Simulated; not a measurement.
# Si2Ni: relaxing cell and atoms, part 3 of 4

The task, for Si2Ni: 4 runs in a chain (relaxing cell and atoms).

DFT PBEsol, scalar-relativistic, plane waves, PAW. The steps go on from the part before.

## Step 4: Relaxing cell and atoms

It takes the final geometry of step 2: the cell is strained.

input.yaml

```yaml
crystal:
  lattice:
    - [3.8495910087, 0.0, 0.0]
    - [-1.9247955043, 3.3338436077, 0.0]
    - [0.0, 0.0, 9.2628406605]
  atoms:
    - { symbol: Si, position: [0.6666666667, 0.3333333333, 0.0833281034] }
    - { symbol: Ni, position: [0.0, 0.0, 0.1666666667] }
    - { symbol: Si, position: [0.3333333333, 0.6666666667, 0.2500052299] }
    - { symbol: Si, position: [0.0, 0.0, 0.4166614368] }
    - { symbol: Ni, position: [0.3333333333, 0.6666666667, 0.5] }
    - { symbol: Si, position: [0.6666666667, 0.3333333333, 0.5833385632] }
    - { symbol: Si, position: [0.3333333333, 0.6666666667, 0.7499947701] }
    - { symbol: Ni, position: [0.6666666667, 0.3333333333, 0.8333333333] }
    - { symbol: Si, position: [0.0, 0.0, 0.9166718966] }
scf:
  occupations: { method: methfessel_paxton, width: 0.1 }
output:
  forces: true
  stress: true
  eigenvalues: true
kpoints:
  mp_grid: { grid: [18, 18, 6] }
hamiltonian:
  xc: pbesol
relax:
  f_tol: 0.005
  adjacent_minimum: "off"
  cell: { stress_tol: 0.03, fix: [a, b, alpha, beta, gamma] }
```

On the command line:

```
> dft run input.yaml --threads 4 --pin off --max-ram 10240MiB --backend cpu --events-out ev --progress --plain --runs-dir out
```

Standard output:

```text
Warning: RAYON_NUM_THREADS=4 ignored (pool sized by the plan → 4); use --threads N
Engine: dft, x86_64-unknown-linux-gnu
Pseudopotentials: kind: paw
Pseudopotential: Si, paw, valence charge 4, recommended cutoff 420 eV (normal), Si.paw
Pseudopotential: Ni, paw, valence charge 18, recommended cutoff 420 eV (normal), Ni.paw
Functional definition: PBEsol
  exchange = pbesol_x
  correlation = pbesol_c
Crystal: 9 atoms, lattice volume = 118.879 Å³
Basis set: ecut = 420 eV, 2299 PW (Γ), exchange–correlation on 54×54×128 points (8 copies of the dense FFT grid, shifted against one another)
Bands: 48, of which v1, the nominal top of the filled ones, is band 39 counted from 1 (38 counted from 0)
Symmetry: 36 space group operations
Space group: R-3m (ITA 166), of the structure as read, at distance tolerance 4.9e-5 Å
k-points: 202 of 1944
Non-local potential: Si, projectors of the file, l = 0: 2, l = 1: 2, l = 2: 2
Non-local potential: Ni, projectors of the file, l = 0: 3, l = 1: 2, l = 2: 3, l = 3: 1
PAW form: soft (Blöchl's): semilocal exchange-correlation on the pseudo side does not see the compensation charge
PAW frozen core: Si, regenerated for the run's functional, and the local potential with it (the file was generated under x = pbe(κ = 0.804, μ = 0.2195149727645171), c = pbe(β = 0.06672455060314922))
PAW frozen core: Ni, regenerated for the run's functional, and the local potential with it (the file was generated under x = pbe(κ = 0.804, μ = 0.2195149727645171), c = pbe(β = 0.06672455060314922))
PAW one-centre angular grid: Si, 110 points (default); XC on 64 Gauss nodes
PAW one-centre angular grid: Ni, 590 points (default); XC on 64 Gauss nodes
Initial density: superposition of atomic densities (neutral atoms: chi_scale 0, normalization atom), corrected by the library's trained network
Initial wavefunctions: pseudopotential atomic-orbital guess
Functional: x = pbesol(κ = 0.804, μ = 0.12345679012345678), c = pbesol(β = 0.046)
SCF iter   1: F=—  HF=-21147.964904 eV  |F-HF|=—  |Δ(HF+E_count)|=         —  Δρ=2.16e-2  dr2=3.39e-1  ethr=1.77e-3  ⟨swp⟩=7.9  Hψ=41928  notcnv=0  defer=6
preconditioner: auto → Kerker (q_TF=auto, 2.543 Å⁻¹)  [metal: Δε(μ)=0.010 eV  Ē_g=7.387 eV  σ=0.100 eV  W_gap=0.08  n_scr=36 (ndim 8)  ℏωp=25.0 eV  f_vac=0.000  D(μ)=2.51/eV (n_scr^D=10)]
SCF iter   2: F=—  HF=-21147.924488 eV  |F-HF|=—  |Δ(HF+E_count)|=   4.04e-2  S|Δr|=    0.00e0  Δρ=5.22e-3  dr2=2.33e-2  ethr=4.35e-4  ⟨swp⟩=2.5  Hψ=14890  notcnv=0  defer=523
SCF iter   3: F=—  HF=-21147.921935 eV  |F-HF|=—  |Δ(HF+E_count)|=   2.55e-3  S|Δr|=    0.00e0  Δρ=1.05e-3  dr2=1.26e-3  ethr=2.99e-5  ⟨swp⟩=1.2  Hψ=9685  notcnv=0  defer=523
SCF iter   4: F=—  HF=-21147.921695 eV  |F-HF|=—  |Δ(HF+E_count)|=   2.40e-4  S|Δr|=    0.00e0  Δρ=1.43e-4  dr2=9.86e-6  ethr=1.61e-6  ⟨swp⟩=2.0  Hψ=13742  notcnv=0  defer=523
SCF iter   5: F=—  HF=-21147.921732 eV  |F-HF|=—  |Δ(HF+E_count)|=   3.66e-5  S|Δr|=    0.00e0  Δρ=1.09e-4  dr2=7.07e-6  ethr=1.26e-8  ⟨swp⟩=2.0  Hψ=17087  notcnv=0  defer=523
SCF iter   6: F=—  HF=-21147.921731 eV  |F-HF|=—  |Δ(HF+E_count)|=   8.17e-7  S|Δr|=    0.00e0  Δρ=1.09e-5  dr2=1.30e-7  ethr=9.06e-9  ⟨swp⟩=2.0  Hψ=12214  notcnv=0  defer=523
SCF iter   7: F=-21147.921731 eV  HF=-21147.921731 eV  |F-HF|=1.04e-9  |Δ(HF+E_count)|=   5.30e-8  S|Δr|=    0.00e0  Δρ=1.44e-6  dr2=1.73e-9  ethr=1.28e-10  ⟨swp⟩=9.9  Hψ=41840  notcnv=0
SCF 1 converged in 7 iterations: F = -21147.921731 eV  dr2 = 1.73e-9
relax step   1: F+E_penalty+E_count = -21147.92173119 eV  Δ(F+E_penalty+E_count) = +0.000e0 eV  max|allowed force component| = 1.449e-1 eV/Å  Δτ_max = 0.0000 Å  P = -1.838 GPa  Ω = 118.879 Å³  fix = [a, b, alpha, beta, gamma]  reactions: a -3.383, b -3.383 GPa  (7 SCF iters, dr2 threshold 1.00e-7 eV, accepted)
Crystal: 9 atoms, lattice volume = 118.945 Å³
Initial density: handed on by an earlier stage of this run
Initial wavefunctions: those handed on with the density
iter 1 solved again at ethr=1.64e-7 eV; its pass at ethr=3.10e-3 eV (dr2=1.28e-4 eV) is discarded
SCF iter   1: F=—  HF=-21147.925296 eV  |F-HF|=—  |Δ(HF+E_count)|=         —  Δρ=4.04e-4  dr2=1.49e-4  ethr=1.64e-7  ⟨swp⟩=2.7  Hψ=43431  notcnv=0
preconditioner: auto → Kerker (q_TF=auto, 2.543 Å⁻¹)  [metal: Δε(μ)=0.004 eV  Ē_g=7.420 eV  σ=0.100 eV  W_gap=0.04  n_scr=36 (ndim 8)  ℏωp=25.0 eV  f_vac=0.001  D(μ)=2.57/eV (n_scr^D=10)]
SCF iter   2: F=—  HF=-21147.925275 eV  |F-HF|=—  |Δ(HF+E_count)|=   2.17e-5  S|Δr|=    0.00e0  Δρ=2.23e-4  dr2=5.61e-5  ethr=1.64e-7  ⟨swp⟩=1.1  Hψ=9740  notcnv=0
SCF iter   3: F=—  HF=-21147.925257 eV  |F-HF|=—  |Δ(HF+E_count)|=   1.75e-5  S|Δr|=    0.00e0  Δρ=5.66e-5  dr2=2.62e-6  ethr=7.19e-8  ⟨swp⟩=2.0  Hψ=14587  notcnv=0
SCF iter   4: F=-21147.925256 eV  HF=-21147.925256 eV  |F-HF|=1.82e-7  |Δ(HF+E_count)|=   6.58e-7  S|Δr|=    0.00e0  Δρ=1.57e-5  dr2=2.42e-7  ethr=1.15e-9  ⟨swp⟩=6.9  Hψ=42721  notcnv=0
SCF 2 converged in 4 iterations: F = -21147.925256 eV  dr2 = 2.42e-7
relax step   2: F+E_penalty+E_count = -21147.92525623 eV  Δ(F+E_penalty+E_count) = -3.525e-3 eV  max|allowed force component| = 8.504e-2 eV/Å  Δτ_max = 0.0045 Å  P = -1.945 GPa  Ω = 118.945 Å³  energy of the carried Pulay correction = -2.072e-5 eV  fix = [a, b, alpha, beta, gamma]  reactions: a -3.288, b -3.288 GPa  (4 SCF iters, dr2 threshold 9.00e-7 eV, accepted)
Crystal: 9 atoms, lattice volume = 119.046 Å³
iter 1 solved again at ethr=3.41e-7 eV; its pass at ethr=3.10e-3 eV (dr2=2.66e-4 eV) is discarded
SCF iter   1: F=—  HF=-21147.927205 eV  |F-HF|=—  |Δ(HF+E_count)|=         —  Δρ=5.76e-4  dr2=3.05e-4  ethr=3.41e-7  ⟨swp⟩=2.7  Hψ=44075  notcnv=0
preconditioner: auto → Kerker (q_TF=auto, 2.543 Å⁻¹)  [metal: Δε(μ)=0.010 eV  Ē_g=7.414 eV  σ=0.100 eV  W_gap=0.09  n_scr=36 (ndim 8)  ℏωp=25.0 eV  f_vac=0.001  D(μ)=2.54/eV (n_scr^D=10)]
SCF iter   2: F=—  HF=-21147.927153 eV  |F-HF|=—  |Δ(HF+E_count)|=   5.24e-5  S|Δr|=    0.00e0  Δρ=3.18e-4  dr2=1.15e-4  ethr=3.41e-7  ⟨swp⟩=1.1  Hψ=9737  notcnv=0
SCF iter   3: F=—  HF=-21147.927117 eV  |F-HF|=—  |Δ(HF+E_count)|=   3.57e-5  S|Δr|=    0.00e0  Δρ=8.49e-5  dr2=5.91e-6  ethr=1.47e-7  ⟨swp⟩=2.0  Hψ=14563  notcnv=0
SCF iter   4: F=-21147.927115 eV  HF=-21147.927116 eV  |F-HF|=3.84e-7  |Δ(HF+E_count)|=   1.47e-6  S|Δr|=    0.00e0  Δρ=2.30e-5  dr2=5.43e-7  ethr=1.15e-9  ⟨swp⟩=7.4  Hψ=45877  notcnv=0
SCF 3 converged in 4 iterations: F = -21147.927115 eV  dr2 = 5.43e-7
relax step   3: F+E_penalty+E_count = -21147.92711517 eV  Δ(F+E_penalty+E_count) = -1.859e-3 eV  max|allowed force component| = 9.030e-4 eV/Å  Δτ_max = 0.0064 Å  P = -2.090 GPa  Ω = 119.046 Å³  energy of the carried Pulay correction = -5.210e-5 eV  fix = [a, b, alpha, beta, gamma]  reactions: a -3.149, b -3.149 GPa  (4 SCF iters, dr2 threshold 9.00e-7 eV, accepted)
Initial wavefunctions: pseudopotential atomic-orbital guess (no wavefunctions were taken with the density)
iter 1 solved again at ethr=3.54e-6 eV; its pass at ethr=3.10e-3 eV (dr2=2.76e-3 eV) is discarded
SCF iter   1: F=—  HF=-21147.927089 eV  |F-HF|=—  |Δ(HF+E_count)|=         —  Δρ=1.85e-4  dr2=1.39e-6  ethr=3.54e-6  ⟨swp⟩=2.7  Hψ=61663  notcnv=0
eigensolver tolerance schedule: the retry pair's looser diagonalisation over-reported the residual by 1988.76 of it (diagonalisation noise at an unbounded share of the residual, at the tolerance the schedule requests for it); recorded, not acted on — ethr = c·dr2/N_el stays at c = 1.0e-1
preconditioner: auto → Kerker (q_TF=auto, 2.543 Å⁻¹)  [metal: Δε(μ)=0.010 eV  Ē_g=7.414 eV  σ=0.100 eV  W_gap=0.08  n_scr=36 (ndim 8)  ℏωp=25.0 eV  f_vac=0.001  D(μ)=2.55/eV (n_scr^D=10)]
SCF iter   2: F=—  HF=-21147.927149 eV  |F-HF|=—  |Δ(HF+E_count)|=   6.06e-5  S|Δr|=    0.00e0  Δρ=9.34e-5  dr2=3.17e-7  ethr=1.78e-9  ⟨swp⟩=2.6  Hψ=18145  notcnv=0
SCF iter   3: F=—  HF=-21147.927168 eV  |F-HF|=—  |Δ(HF+E_count)|=   1.87e-5  S|Δr|=    0.00e0  Δρ=1.12e-5  dr2=7.09e-8  ethr=4.06e-10  ⟨swp⟩=1.7  Hψ=13342  notcnv=0
SCF iter   4: F=—  HF=-21147.927168 eV  |F-HF|=—  |Δ(HF+E_count)|=   9.85e-8  S|Δr|=    0.00e0  Δρ=3.09e-6  dr2=8.01e-9  ethr=9.09e-11  ⟨swp⟩=2.2  Hψ=11442  notcnv=0
SCF iter   5: F=—  HF=-21147.927168 eV  |F-HF|=—  |Δ(HF+E_count)|=   1.36e-8  S|Δr|=    0.00e0  Δρ=1.27e-6  dr2=1.18e-9  ethr=1.03e-11  ⟨swp⟩=2.0  Hψ=15070  notcnv=0
SCF iter   6: F=—  HF=-21147.927168 eV  |F-HF|=—  |Δ(HF+E_count)|=  7.64e-11  S|Δr|=    0.00e0  Δρ=2.00e-7  dr2=4.53e-11  ethr=1.51e-12  ⟨swp⟩=2.0  Hψ=12266  notcnv=0
SCF iter   7: F=-21147.927168 eV  HF=-21147.927168 eV  |F-HF|=1.09e-11  |Δ(HF+E_count)|=  3.64e-12  S|Δr|=    0.00e0  Δρ=3.53e-8  dr2=1.13e-12  ethr=1.00e-12  ⟨swp⟩=5.4  Hψ=37403  notcnv=0
SCF 4 converged in 7 iterations: F = -21147.927168 eV  dr2 = 1.13e-12
relax step   4: F+E_penalty+E_count = -21147.92716798 eV  Δ(F+E_penalty+E_count) = -5.281e-5 eV  max|allowed force component| = 8.338e-4 eV/Å  Δτ_max = 0.0000 Å  P = -2.089 GPa  Ω = 119.046 Å³  fix = [a, b, alpha, beta, gamma]  reactions: a -3.148, b -3.148 GPa  stress off target by 3.00e-2 GPa on what of the cell is left free  SCF on the basis re-selected at this cell (its energy is not comparable with the rows above)  (7 SCF iters)
basis re-selected at this cell: Δ(F+E_penalty+E_count) = -5.281e-5 eV, ΔP = +0.002 GPa vs the last step (what re-selecting the basis moved, of the pressure what is left beyond the Pulay correction that the steps carried, after the strain that the cell walked since its last selection, with what the two solves' SCF thresholds leave and, on support functions, any second-order correction that the steps lacked; it is no measure of the basis error at this ecutwfc). This SCF's stress stands 3.00e-2 GPa from its target on what of the cell is left free (relax.cell.stress_tol is 3.00e-2 GPa) and its largest allowed force component is 8.34e-4 eV/Å (relax.f_tol is 5.00e-3 eV/Å): not within both, so this SCF does not close the relaxation
Crystal: 9 atoms, lattice volume = 119.058 Å³
iter 1 solved again at ethr=4.58e-10 eV; its pass at ethr=3.10e-3 eV (dr2=3.57e-7 eV) is discarded
SCF iter   1: F=—  HF=-21147.927158 eV  |F-HF|=—  |Δ(HF+E_count)|=         —  Δρ=2.02e-5  dr2=3.51e-7  ethr=4.58e-10  ⟨swp⟩=2.1  Hψ=43029  notcnv=0
SCF iter   2: F=—  HF=-21147.927165 eV  |F-HF|=—  |Δ(HF+E_count)|=   7.78e-6  S|Δr|=    0.00e0  Δρ=8.01e-6  dr2=8.13e-8  ethr=4.49e-10  ⟨swp⟩=2.0  Hψ=13422  notcnv=0
SCF iter   3: F=—  HF=-21147.927165 eV  |F-HF|=—  |Δ(HF+E_count)|=   2.56e-8  S|Δr|=    0.00e0  Δρ=3.51e-6  dr2=1.40e-8  ethr=1.04e-10  ⟨swp⟩=2.4  Hψ=14884  notcnv=0
SCF iter   4: F=—  HF=-21147.927165 eV  |F-HF|=—  |Δ(HF+E_count)|=   3.78e-9  S|Δr|=    0.00e0  Δρ=1.40e-6  dr2=2.51e-9  ethr=1.80e-11  ⟨swp⟩=2.0  Hψ=14307  notcnv=0
SCF iter   5: F=-21147.927165 eV  HF=-21147.927165 eV  |F-HF|=3.64e-12  |Δ(HF+E_count)|=  7.28e-11  S|Δr|=    0.00e0  Δρ=2.48e-7  dr2=1.29e-10  ethr=2.89e-12  ⟨swp⟩=4.0  Hψ=30331  notcnv=0
SCF 5 converged in 5 iterations: F = -21147.927165 eV  dr2 = 1.29e-10
relax step   5: F+E_penalty+E_count = -21147.92716531 eV  Δ(F+E_penalty+E_count) = +2.674e-6 eV  max|allowed force component| = 2.313e-5 eV/Å  Δτ_max = 0.0000 Å  P = -2.103 GPa  Ω = 119.058 Å³  energy of the carried Pulay correction = -3.709e-6 eV  fix = [a, b, alpha, beta, gamma]  reactions: a -3.154, b -3.154 GPa  (5 SCF iters, dr2 threshold 2.26e-9 eV, accepted)
iter 1 solved again at ethr=3.62e-6 eV; its pass at ethr=3.10e-3 eV (dr2=2.82e-3 eV) is discarded
SCF iter   1: F=—  HF=-21147.927165 eV  |F-HF|=—  |Δ(HF+E_count)|=         —  Δρ=1.59e-6  dr2=2.97e-9  ethr=3.62e-6  ⟨swp⟩=2.7  Hψ=61664  notcnv=0
eigensolver tolerance schedule: the retry pair's looser diagonalisation over-reported the residual by 950174.44 of it (diagonalisation noise at an unbounded share of the residual, at the tolerance the schedule requests for it); recorded, not acted on — ethr = c·dr2/N_el stays at c = 1.0e-1
SCF iter   2: F=—  HF=-21147.927169 eV  |F-HF|=—  |Δ(HF+E_count)|=   4.53e-6  S|Δr|=    0.00e0  Δρ=1.22e-6  dr2=9.82e-10  ethr=3.81e-12  ⟨swp⟩=4.1  Hψ=33065  notcnv=0
SCF iter   3: F=—  HF=-21147.927169 eV  |F-HF|=—  |Δ(HF+E_count)|=  1.67e-10  S|Δr|=    0.00e0  Δρ=4.39e-7  dr2=1.15e-10  ethr=1.26e-12  ⟨swp⟩=2.2  Hψ=11608  notcnv=0
SCF iter   4: F=-21147.927169 eV  HF=-21147.927169 eV  |F-HF|=1.09e-11  |Δ(HF+E_count)|=  1.09e-11  S|Δr|=    0.00e0  Δρ=1.62e-7  dr2=1.56e-11  ethr=1.00e-12  ⟨swp⟩=7.0  Hψ=40556  notcnv=0
SCF 6 converged in 4 iterations: F = -21147.927169 eV  dr2 = 1.56e-11
relax step   6: F+E_penalty+E_count = -21147.92716936 eV  Δ(F+E_penalty+E_count) = -4.047e-6 eV  max|allowed force component| = 2.250e-5 eV/Å  Δτ_max = 0.0000 Å  P = -2.104 GPa  Ω = 119.058 Å³  fix = [a, b, alpha, beta, gamma]  reactions: a -3.154, b -3.154 GPa  stress off target by 1.57e-3 GPa on what of the cell is left free  SCF on the basis re-selected at this cell (its energy is not comparable with the rows above)  (4 SCF iters)
basis re-selected at this cell: Δ(F+E_penalty+E_count) = -4.047e-6 eV, ΔP = -0.000 GPa vs the last step (what re-selecting the basis moved, of the pressure what is left beyond the Pulay correction that the steps carried, after the strain that the cell walked since its last selection, with what the two solves' SCF thresholds leave and, on support functions, any second-order correction that the steps lacked; it is no measure of the basis error at this ecutwfc). This SCF's stress stands 1.57e-3 GPa from its target on what of the cell is left free (relax.cell.stress_tol is 3.00e-2 GPa) and its largest allowed force component is 2.25e-5 eV/Å (relax.f_tol is 5.00e-3 eV/Å): within both
SCF converged after 4 iterations
Stability not checked: this state was not tested for a lower state beside it, because cold or Methfessel-Paxton smearing, or corrected tetrahedra, fill the levels in a way that the test cannot read (fill_not_monotonic; see scf.lower_state_search)
Free energy (F): -21147.927169 eV
Harris-Foulkes:  -21147.927169 eV  (|F-HF|=1.09e-11)
Internal energy: -21147.927063 eV  (E = F + TS)
E sigma→0 (E₀):  -21147.927143 eV
Entropy (-TS):   -0.000107 eV (-0.012 meV/atom)
Fermi energy:    13.087441 eV
--- Per-component energies (eV) ---
  E_band       = -1040.969718
  E_kinetic    = 1111.970458
  E_local      = -14737.332135  (includes V_loc(G=0)·N_el)
  E_nonlocal   = 2042.265967
  E_hartree    = 6367.146356
  E_xc         = -594.392516
  E_vxc        = -626.252912  (∫ρ·V_xc dr)
  E_paw        = -7766.885004  (= ΣΔE_a)
  E_vpaw       = -1565.915302  (= ΣTr[D̂ρ^β])
  E_aug_tail   = 0.001613  (compensation charges beyond the density's cutoff)
  E_ewald      = -7571.483032
  E_core_change = 0.781230  (= ΣΔE_core)
  E_smearing   = -0.000107  (= −TS)
  E_closure    = -0.000000  (closes the sum)
  Σ components = -21147.927169   (vs F -21147.927169, Δ=0.00e0)
--- Forces (eV/Å), atoms counted from 1 ---
  atom   1  Si     0.00000000    -0.00000000     0.00002250
  atom   2  Ni    -0.00000000    -0.00000000     0.00000000
  atom   3  Si    -0.00000000    -0.00000000    -0.00002250
  atom   4  Si     0.00000000     0.00000000     0.00002250
  atom   5  Ni     0.00000000     0.00000000     0.00000000
  atom   6  Si    -0.00000000    -0.00000000    -0.00002250
  atom   7  Si     0.00000000     0.00000000     0.00002250
  atom   8  Ni    -0.00000000     0.00000000     0.00000000
  atom   9  Si    -0.00000000    -0.00000000    -0.00002250
  max |Σ_I F_I| component: 4.93e-17 eV/Å
--- Stress (GPa, compression-positive) ---
       -3.154474      -0.000000       0.000000
       -0.000000      -3.154474       0.000000
        0.000000       0.000000      -0.001568
  P = ⅓ Tr σ = -2.1035 GPa (-21.035 kbar)
--- Band table (eV; the first three rows and the last of 202) ---
  k-point 0: bands = ["-91.2055", "-91.2055", "-91.2055", "-51.7523", "-51.7523", "-51.7523", "-51.7523", "-51.7521", "-51.7521", "-51.7460", "-51.7460", "-51.7452", "-0.7271", "0.9096", "0.9096", "5.2176", "5.2176", "7.8837", "7.8837", "7.9485", "8.2284", "8.2284", "8.2284", "8.2284", "9.5786", "9.5786", "9.5786", "9.5786", "9.6083", "9.6083", "9.9299", "9.9299", "12.2923", "12.2923", "12.2923", "12.2923", "12.7590", "14.3822", "14.3822", "14.7653", "14.7653", "14.9263", "15.0931", "15.0931", "15.0931", "15.0931", "15.2391", "15.2391"]
  k-point 1: bands = ["-91.2055", "-91.2055", "-91.2055", "-51.7523", "-51.7523", "-51.7522", "-51.7522", "-51.7521", "-51.7521", "-51.7461", "-51.7458", "-51.7453", "-0.6805", "0.4199", "1.4721", "4.4498", "5.9527", "7.8553", "7.8985", "7.8985", "8.1638", "8.1638", "8.2710", "8.2710", "9.5288", "9.5288", "9.5985", "9.5985", "9.6052", "9.6663", "9.6663", "10.4077", "11.9363", "11.9363", "12.7001", "12.7001", "12.7648", "14.1664", "14.2063", "14.4542", "14.4542", "14.5324", "14.9313", "14.9313", "15.3295", "15.3295", "15.5599", "15.5599"]
  k-point 2: bands = ["-91.2055", "-91.2055", "-91.2055", "-51.7523", "-51.7523", "-51.7522", "-51.7522", "-51.7521", "-51.7521", "-51.7462", "-51.7457", "-51.7454", "-0.5408", "0.0119", "2.0828", "3.7033", "6.6128", "7.5865", "7.9412", "7.9412", "8.0853", "8.0853", "8.2927", "8.2927", "9.4183", "9.5209", "9.5209", "9.5728", "9.5728", "9.7592", "9.7592", "11.0450", "11.6793", "11.6793", "12.5340", "13.1298", "13.1298", "13.6144", "13.9070", "14.0095", "14.0095", "14.6147", "14.8384", "14.8384", "15.6141", "15.6326", "15.6326", "15.9370"]
  k-point 201: bands = ["-91.2055", "-91.2055", "-91.2055", "-51.7527", "-51.7527", "-51.7527", "-51.7526", "-51.7526", "-51.7526", "-51.7456", "-51.7456", "-51.7456", "3.4862", "3.4862", "3.4862", "3.7719", "3.7719", "3.7719", "7.0302", "7.0302", "7.0302", "7.0949", "7.0949", "7.0949", "8.9719", "8.9719", "8.9719", "9.4814", "9.4814", "9.4814", "9.6947", "9.6947", "9.6947", "10.1644", "10.1644", "10.1644", "10.8459", "10.8459", "10.8459", "14.8368", "14.8368", "14.8368", "15.3150", "15.3150", "15.3150", "18.5805", "18.5805", "18.5805"]
--- Relaxed structure (4 steps of the walk, 4 accepted, 2 SCFs on fresh bases) ---
  F+E_penalty+E_count = -21147.92716936 eV   max|allowed force component| = 2.250e-5 eV/Å   (the final SCF, on the basis selected at the relaxed cell)
  cell:  # Å, volume = 119.0576 Å³
    - [3.849591008691708, -2.8867552368546004e-11, -2.9443503769563066e-84]
    - [-1.9247955043208542, 3.3338436077216147, 1.5571144505135808e-84]
    - [-7.084661287093813e-84, 2.3599752802226875e-85, 9.276782799786591]
  atoms:
    - { symbol: Si, position: [0.6666666666666665, 0.3333333333333333, 0.08451167974012917] }
    - { symbol: Ni, position: [3.449921530410345e-36, -1.7651655667180466e-35, 0.16666666666666666] }
    - { symbol: Si, position: [0.33333333333333326, 0.6666666666666666, 0.24882165359320413] }
    - { symbol: Si, position: [-6.084910748643081e-20, -1.2169821497444213e-19, 0.41784501307346245] }
    - { symbol: Ni, position: [0.33333333333333326, 0.6666666666666666, 0.5] }
    - { symbol: Si, position: [0.6666666666666665, 0.3333333333333333, 0.5821549869265373] }
    - { symbol: Si, position: [0.33333333333333326, 0.6666666666666666, 0.7511783464067959] }
    - { symbol: Ni, position: [0.6666666666666665, 0.3333333333333333, 0.8333333333333334] }
    - { symbol: Si, position: [6.084910748643078e-20, 1.2169821497444218e-19, 0.9154883202598709] }
```

Wall time 79 s (4 threads of Intel Xeon 6975P-C (Granite Rapids), shared host); peak memory 1.1 GiB.

The steps of the relaxation:

| step | energy from step 1 (eV/cell) | largest force component (eV/Å) | pressure (GPa) | volume (Å³) |
| --- | --- | --- | --- | --- |
| 1 | 0.0000 | 0.1449 | -1.84 | 118.88 |
| 2 | -0.0035 | 0.0850 | -1.94 | 118.95 |
| 3 | -0.0054 | 0.0009 | -2.09 | 119.05 |
| 4 | -0.0054 | 0.0008 | -2.09 | 119.05 |
| 5 | -0.0054 | 0.0000 | -2.10 | 119.06 |
| 6 | -0.0054 | 0.0000 | -2.10 | 119.06 |

Step 1 is the start. Steps 4, 6 each repeat the geometry before them on a plane-wave basis chosen anew, so the energy can jump there without any move.

|  | before | after | change |
| --- | --- | --- | --- |
| a (Å) | 3.850 | 3.850 | 0.0 % |
| b (Å) | 3.850 | 3.850 | 0.0 % |
| c (Å) | 9.263 | 9.277 | +0.2 % |
| volume (Å³/atom) | 13.21 | 13.23 | +0.2 % |
| shortest distance (Å) | 2.316 | 2.330 | +0.6 % |
| space group (0.01 Å) | R-3m | R-3m | same |

The run keeps the 36 symmetry operations of the start, so it could not have lowered the symmetry.

[end of part 3 of 4]
